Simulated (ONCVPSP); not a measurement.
**Pseudopotential generation for nitrogen: ONCV, LDA (Perdew-Wang 92)**

Aim: build the potential from the settings below, then test how well it stands in for the atom: other configurations, scattering, ghost states and the plane-wave cutoff that it needs.

Program: ONCVPSP 4.0.1.1 (patched build). Reference atom: LDA (Perdew-Wang 92), scalar-relativistic, spherical and spin-unpolarised. All values are calculated.

**1. Settings**

Typed settings, in words:

```
element                 : nitrogen (N, Z = 7)
type                    : optimised norm-conserving Vanderbilt (ONCV)
frozen core             : [He]
valence charge          : 5
reference configuration : 2s2 2p3
partial waves           : 2s: rc 0.70 bohr, ncon 5, nbas 9, qcut 9.4 1/bohr, 1 projector; 2p: rc 1.65 bohr, ncon 5, nbas 8, qcut 9.9 1/bohr, 2 projectors, debl 4 Ha; d scattering state at 0.31 Ha: rc 1.65 bohr, ncon 4, nbas 8, qcut 6.2 1/bohr, 2 projectors, debl 0.6 Ha
local potential         : polynomial inside 0.50 bohr (lpopt 5, dvloc0 4 Ha)
core correction         : polynomial model core, fcfact 0.5
```

The outer shells as boxes (Hund's rule for the drawing; the calculation is spin-unpolarised):

```
[He] core
2s [↑↓]
2p [↑ ][↑ ][↑ ]
```

The nodes and maxima of the atom's own shells, from an earlier all-electron run, set the scale for the radii.

All-electron outer shells of the reference configuration (LDA (PZ), scalar-relativistic, ld1.x):

```json
{"shell": "1s", "level (eV)": "-381.53", "outermost node (bohr)": "–", "outermost maximum (bohr)": "0.15"}
{"shell": "2s", "level (eV)": "-18.42", "outermost node (bohr)": "0.32", "outermost maximum (bohr)": "1.02"}
{"shell": "2p", "level (eV)": "-7.24", "outermost node (bohr)": "–", "outermost maximum (bohr)": "0.97"}
```

**2. Generation**

File N.dat:

```
# ATOM AND REFERENCE CONFIGURATION
# atsym  z   nc   nv     iexc    psfile
  N 7.00    1    2  -001012      upf
#
#   n    l    f
    1    0    2.00
    2    0    2.00
    2    1    3.00
#
# PSEUDOPOTENTIAL AND OPTIMIZATION
# lmax
    2
#
#   l,   rc,      ep,       ncon, nbas, qcut
    0    0.70    0.00    5    9    9.40
    1    1.65    0.00    5    8    9.90
    2    1.65    0.31    4    8    6.20
#
# LOCAL POTENTIAL
# lloc, lpopt,  rc(5),   dvloc0
    4    5    0.50    4.00
#
# VANDERBILT-KLEINMAN-BYLANDER PROJECTORs
# l, nproj, debl
    0    1    1.40
    1    2    4.00
    2    2    0.60
#
# MODEL CORE CHARGE
# icmod, fcfact, rcfact
    1    0.50    0.00
#
# LOG DERIVATIVE ANALYSIS
# epsh1, epsh2, depsh
   -2.00    5.00    0.02
#
# OUTPUT GRID
# rlmax, drl
    6.00    0.01
#
# TEST CONFIGURATIONS
# ncnf
    4
# nvcnf
#   n    l    f
    2
    2    0    2.00
    2    1    2.00
#
    2
    2    0    2.00
    2    1    1.00
#
    2
    2    0    2.00
    2    1    0.00
#
    2
    2    0    1.00
    2    1    0.00
#
```

Run with:

```bash
$ oncvpsp.x < N.dat > N.out
```

The output, N.out (without the consistency checks and plot data):

```text
ONCVPSP  (Optimized Norm-Conservinng Vanderbilt PSeudopotential)
scalar-relativistic version 4.0.1.1, modified

#   n    l    f        energy (Ha)
    1    0    2.00    -1.4020212E+01
    2    0    2.00    -6.7696345E-01
    2    1    3.00    -2.6603821E-01

Reference configufation results
  iterations    22
  all-electron total energy (Ha)   -5.40545669D+01

Begin loop to  construct optimized pseudo wave functions
and semi-local pseudopoentials for all angular momenta

Calculating optimized projector #   1

 for l=   0

    Fraction of norm inside rc  0.112722
    Optimizing pswf for qcut=   9.39 a_B^-1,  ecut=  44.08 Ha
    Residual kinetic energy error=  8.45D-03 Ha

    Energy error per electron        Cutoff
         Ha          eV             Ha
         0.01000     0.27211       26.00
         0.00100     0.02721      383.69
         0.00010     0.00272      466.47
         0.00001     0.00027      516.00

   Wellstate for l =  1  n =  5
     eigenvalue =   3.7340
     asymptotic potential =   4.2340
     half-point radius =  3.5179

Calculating optimized projector #   1

 for l=   1

    Fraction of norm inside rc  0.666591
    Optimizing pswf for qcut=   9.91 a_B^-1,  ecut=  49.07 Ha
    Residual kinetic energy error=  4.31D-08 Ha

    Energy error per electron        Cutoff
         Ha          eV             Ha
         0.01000     0.27211       21.05
         0.00100     0.02721       28.75
         0.00010     0.00272       35.03
         0.00001     0.00027       40.28

Calculating optimized projector #   2

 for l=   1

    Fraction of norm inside rc  0.138190
    Optimizing pswf for qcut=   9.91 a_B^-1,  ecut=  49.07 Ha
    Residual kinetic energy error=  3.40D-06 Ha

    Energy error per electron        Cutoff
         Ha          eV             Ha
         0.01000     0.27211       25.49
         0.00100     0.02721       34.09
         0.00010     0.00272       41.05
         0.00001     0.00027       46.64

   Wellstate for l =  2  n =  3
     eigenvalue =   0.3100
     asymptotic potential =   0.8100
     half-point radius =  6.7846

   Wellstate for l =  2  n =  4
     eigenvalue =   0.9100
     asymptotic potential =   1.4100
     half-point radius =  5.6903

Calculating optimized projector #   1

 for l=   2

    Fraction of norm inside rc  0.015722
    Optimizing pswf for qcut=   6.19 a_B^-1,  ecut=  19.17 Ha
    Residual kinetic energy error=  1.35D-06 Ha

    Energy error per electron        Cutoff
         Ha          eV             Ha
         0.01000     0.27211        1.53
         0.00100     0.02721        4.86
         0.00010     0.00272       10.29
         0.00001     0.00027       15.14

Calculating optimized projector #   2

 for l=   2

    Fraction of norm inside rc  0.077040
    Optimizing pswf for qcut=   6.19 a_B^-1,  ecut=  19.17 Ha
    Residual kinetic energy error=  1.31D-05 Ha

    Energy error per electron        Cutoff
         Ha          eV             Ha
         0.01000     0.27211        4.65
         0.00100     0.02721       10.11
         0.00010     0.00272       15.24
         0.00001     0.00027       19.76

Construct Vanderbilt / Kleinmman-Bylander projectors

B matrix Hermiticity error, ll=   1
   1   2    6.6400E-05

  Orthonormal projector coefficients -1.8259E+00 -1.5533E+00

B matrix Hermiticity error, ll=   2
   1   2    1.5659E-06

  Orthonormal projector coefficients -1.0882E+01 -2.8494E+00

Model core correction analysis
  based on d2Exc/dn_idn_j

d2excae - all-electron derivatives

   -4.388226D-02   -3.680437D-02
   -3.680655D-02   -3.345201D-02

d2excps - pseudofunction derivatives with no core correction

   -4.518336D-02   -4.003766D-02
   -4.003923D-02   -3.658564D-02

rms 2nd derivative error    2.846793E-03

Polynomial model core charge

d2excps - pseudofunction derivatives with core correction

   -4.339618D-02   -3.803507D-02
   -3.803689D-02   -3.418997D-02

rms 2nd derivative error    9.758625E-04

Pseudoatom total energy   -9.647651

Diagnostic tests using Vanderbilt-Kleinman-Bylander pseudopotentials
  1 or more projectors used as specified by nproj input data

   l    rcore       rmatch      e in        delta e   norm test  slope test

   0   0.7004018   0.7216675  -0.6769634   0.0000065   1.0000160   1.0000033

   1   1.6575111   1.7078368  -0.2660382  -0.0000017   1.0000121   1.0000205
   1   1.6575111   1.7078368   3.7339618   0.0000464   1.0000565   1.0000565

   2   1.6575111   1.7078368   0.3100000   0.0000059   1.0000293   1.0000293
   2   1.6575111   1.7078368   0.9100000   0.0000106   1.0000472   1.0000472

 Testing for bound ghosts
   n   l    E NL Schr. Eq   E Basis Diag.   E Cutoff

   1   0       -0.676957       -0.381283    528.77

   2   1       -0.266040       -0.262240    109.93

 Testing for highly-localized positive-energy ghosts
       l    <radius>/rc     E Basis Diag.   E Cutoff

       2        0.885336        5.128567    124.12  WARNING - GHOST(+)

Test configuration 0

   n   l     f        eae           eps        diff
   1   0  2.0000  -14.02021223
   2   0  2.0000   -0.67696345   -0.67695700    6.45D-06
   2   1  3.0000   -0.26603821   -0.26603988   -1.67D-06

    Total energies and differences
      AE_ref= -5.40545669D+01  AE_tst= -5.40545669D+01  dif=  0.00D+00
      PS_ref= -9.64765133D+00  PS_tst= -9.64765133D+00  dif= -1.78D-15
      PSP excitation error=  1.78D-15

Test configuration 1

   n   l     f        eae           eps        diff
   1   0  2.0000  -14.64322031
   2   0  2.0000   -1.18520382   -1.18489770    3.06D-04
   2   1  2.0000   -0.76502799   -0.76352518    1.50D-03

    Total energies and differences
      AE_ref= -5.40545669D+01  AE_tst= -5.35499663D+01  dif=  5.05D-01
      PS_ref= -9.64765133D+00  PS_tst= -9.14355461D+00  dif=  5.04D-01
      PSP excitation error=  5.04D-04

Test configuration 2

   n   l     f        eae           eps        diff
   1   0  2.0000  -15.45785262
   2   0  2.0000   -1.79689495   -1.79400359    2.89D-03
   2   1  1.0000   -1.38248897   -1.37498363    7.51D-03

    Total energies and differences
      AE_ref= -5.40545669D+01  AE_tst= -5.24852504D+01  dif=  1.57D+00
      PS_ref= -9.64765133D+00  PS_tst= -8.08277808D+00  dif=  1.56D+00
      PSP excitation error=  4.44D-03

Test configuration 3

   n   l     f        eae           eps        diff
   1   0  2.0000  -16.44732555
   2   0  2.0000   -2.49138995   -2.48097440    1.04D-02

    Total energies and differences
      AE_ref= -5.40545669D+01  AE_tst= -5.07517974D+01  dif=  3.30D+00
      PS_ref= -9.64765133D+00  PS_tst= -6.36327172D+00  dif=  3.28D+00
      PSP excitation error=  1.84D-02

Test configuration 4

psatom: WARNING lschvkbb convergence error n,l,iter=   2   1   4
ea(ii),et,emin,emax -2.901749E-01 -3.191923E-01 -3.191923E-01 -3.191923E-01
run_config: WARNING for fully non-local PS atom, stg. 1
 WARNING no output for configuration 5
```

It took 3.5 s on 1 thread of Neoverse-N1, shared host.

Partial waves on a coarse radial grid (AE all-electron, PS pseudo):

```tsv
r (bohr)	2s AE	2s PS
0.082	-0.3629	0.0660
0.165	-0.3544	0.1424
0.248	-0.1877	0.2131
0.330	0.0262	0.3008
0.413	0.2406	0.3895
0.495	0.4274	0.4717
0.578	0.5822	0.5858
0.660	0.7001	0.7001
0.742	0.7856	0.7855
0.825	0.8431	0.8431
0.908	0.8762	0.8761
0.990	0.8892	0.8892
1.072	0.8868	0.8868
1.155	0.8722	0.8722
1.238	0.8485	0.8485
1.320	0.8184	0.8184
1.402	0.7838	0.7838
1.485	0.7458	0.7458
1.568	0.7061	0.7061
1.650	0.6661	0.6661
1.733	0.6256	0.6256
1.815	0.5863	0.5863
1.898	0.5475	0.5475
1.980	0.5105	0.5105
2.062	0.4750	0.4750
2.145	0.4408	0.4408
```

Densities times 4π (e/bohr³); a dash where the program caps the true core:

```tsv
r (bohr)	pseudo valence	true core	model core
0.082	1.552	–	52.66
0.248	3.382	–	36.51
0.413	5.303	10.21	9.833
0.578	5.959	1.287	1.287
0.742	5.505	0.1716	0.1716
0.908	4.206	0.02298	0.02298
1.072	2.975	0.003227	0.003227
1.238	2.037	0.000452	0.000452
1.402	1.386	6.613e-05	6.613e-05
1.568	0.9342	9.524e-06	9.524e-06
1.733	0.6297	1.411e-06	1.411e-06
1.898	0.4249	2e-07	2e-07
2.062	0.2883	0	0
```

**3. Transferability, from the output's test configurations**

1 test gave no usable energy difference (2s1 2p0).

Energies count from the reference configuration 2s2 2p3; the error is all-electron less pseudo.

| valence configuration | charge | ΔE all-electron (eV) | error AE − PS (meV) |
| --- | --- | --- | --- |
| 2s2 2p2 | +1 | 13.731 | +14 |
| 2s2 2p1 | +2 | 42.703 | +121 |
| 2s2 2p0 | +3 | 89.873 | +501 |

**4. Does it scatter like the atom?**

Taken from the files of the generation run. The phase is arctan(r·R′/R) of the radial function R, unwrapped, with energies in Ha. A pole is an energy at which the radial function vanishes at the test radius. The pseudo phase is shifted by a multiple of π to meet the all-electron one at the reference energy. Levels narrower than the energy grid can be missing from the poles. The last column is the largest difference on the grid between −0.5 and +0.5 Ha.

| channel | radius (bohr) | reference (Ha) | poles AE | poles PS | window around the reference with phases within 0.05 rad (Ha) | largest difference near zero (rad) |
| --- | --- | --- | --- | --- | --- | --- |
| s | 0.71 | -0.68 | none | none | below 2.2 | 0.008 |
| p | 1.68 | -0.27 | 0.43 | 0.43 | the whole range | 0.000 |
| d | 1.68 | 0.31 | 3.84 | 3.70 | below 4.1 | 0.000 |

Phases (rad) along the scan:

```tsv
E (Ha)	s AE	s PS	d AE	d PS
-1.98	0.299	0.289	1.227	1.227
-1.62	0.208	0.202	1.195	1.195
-1.26	0.110	0.108	1.153	1.153
-0.90	0.008	0.008	1.098	1.098
-0.54	-0.096	-0.097	1.021	1.021
-0.18	-0.202	-0.203	0.907	0.907
0.18	-0.305	-0.311	0.725	0.725
0.54	-0.406	-0.417	0.419	0.419
0.90	-0.500	-0.519	-0.060	-0.060
1.26	-0.589	-0.615	-0.580	-0.580
1.62	-0.671	-0.706	-0.944	-0.944
1.98	-0.746	-0.790	-1.162	-1.163
2.34	-0.814	-0.867	-1.298	-1.300
2.70	-0.875	-0.938	-1.391	-1.394
3.06	-0.931	-1.003	-1.460	-1.465
3.42	-0.981	-1.062	-1.515	-1.525
3.78	-1.027	-1.117	-1.563	-1.584
4.14	-1.068	-1.168	-1.607	-1.658
4.50	-1.105	-1.215	-1.653	-1.821
4.86	-1.139	-1.259	-1.703	-3.774
```

**5. Convergence and ghost test**

Read off the output, the cutoffs (Ha) at which the residual kinetic energy of the hardest occupied pseudo-wave falls to 1 and 0.1 mHa per electron: 384 Ha and 466 Ha.

The program's own ghost test: no bound ghost flagged; GHOST(+) flagged for d at 139.6 eV.

Cutoff (Ha) at which the first wave of each channel reaches a given error (Ha per electron):

```tsv
error	s	p	d
1.0e-02	26.0	21.0	1.5
3.2e-03	200.5	25.1	2.8
1.0e-03	383.7	28.7	4.9
3.2e-04	433.7	31.9	7.5
1.0e-04	466.5	35.0	10.3
3.2e-05	493.2	37.8	12.9
1.0e-05	516.0	40.3	15.1
```

**6. Results**

| quantity | value |
| --- | --- |
| cutoffs for 1 and 0.1 mHa per electron, occupied waves | 384 Ha and 466 Ha |
| bound ghosts | none found |
| GHOST(+) flags | d at 140 eV |
| largest test error (AE − PS) | +501 meV, for 2s2 2p0 (1 test unsolved) |
| largest phase difference near zero energy, channels read | 0.008 rad |
| rms error of d²Exc/dn², without and with the model core | 2.85 and 0.98 mHa |

**Reading.** The worst unpolarised test, 2s2 2p0, is off by 501 meV on 89.9 eV; by total energies transferability rates as poor. That test lies far up in energy; among those under 40 eV, nearer to bonding, the largest error is 14 meV. Of the tests 1 gave no usable energy difference, which is a warning in itself. It counts as very hard, with 384 Ha needed at the looser tolerance. At the looser tolerance the 2s wave is the slowest; 2p needs 29 Ha. It is free of bound ghosts as far as tested. Near zero energy the phases of the channels with partial waves agree within 0.008 rad. The program also flags highly localised states, GHOST(+) (d). All of this concerns the isolated atom, not yet a solid.
